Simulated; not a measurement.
# TaMnB3: from a guess to a relaxed structure, part 2 of 2

Aim: relax a trial structure of TaMnB3 and see where it ends.

DFT PBE, scalar-relativistic, plane waves, PAW.

### Step 4. Summary of results

This closing draws on all 2 parts. Changes of volume or cell count from the first structure of part 1.

```
                              quantity                                                                      value
symmetry at the end (tolerance 0.05 Å)                                                space group Pm-3m (No. 221)
                     conventional cell  a = 3.709 Å, b = 3.709 Å, c = 3.709 Å, α = 90.00°, β = 90.00°, γ = 90.00°
                                volume                                                              10.20 Å³/atom
              energy over the elements                                                              +0.57 eV/atom
                       gap on the mesh                                                               none (metal)
```

In words: The space group Pm-3m (No. 221) is kept, and the volume per atom shrinks by 0.7 % from the first guess. With a positive formation energy it can't be a ground state. No finished test with a distortion of lower symmetry is shown, so the end may be a saddle point. Spin-orbit coupling is left out for Ta. A spin-polarised run here lost its starting moments, which speaks against magnetism, though one start doesn't rule it out. Other magnetic orders were not searched.

Timing: 3 of the runs behind this (inputs of 5 atoms; 1 unconverged or failed) lasted 13 s to 2.7 min of wall time each, on one thread of Arm Neoverse N1. Among them: PBE single point, 13 s; PBE cell relaxation, 33 s. Launch command: `dft run input.yaml --threads 1 --pin off --max-ram 2560MiB --backend cpu --events-out ev --progress --plain --runs-dir out`. This isn't a like-for-like benchmark. The hosts were shared with other jobs. The program was a development build.
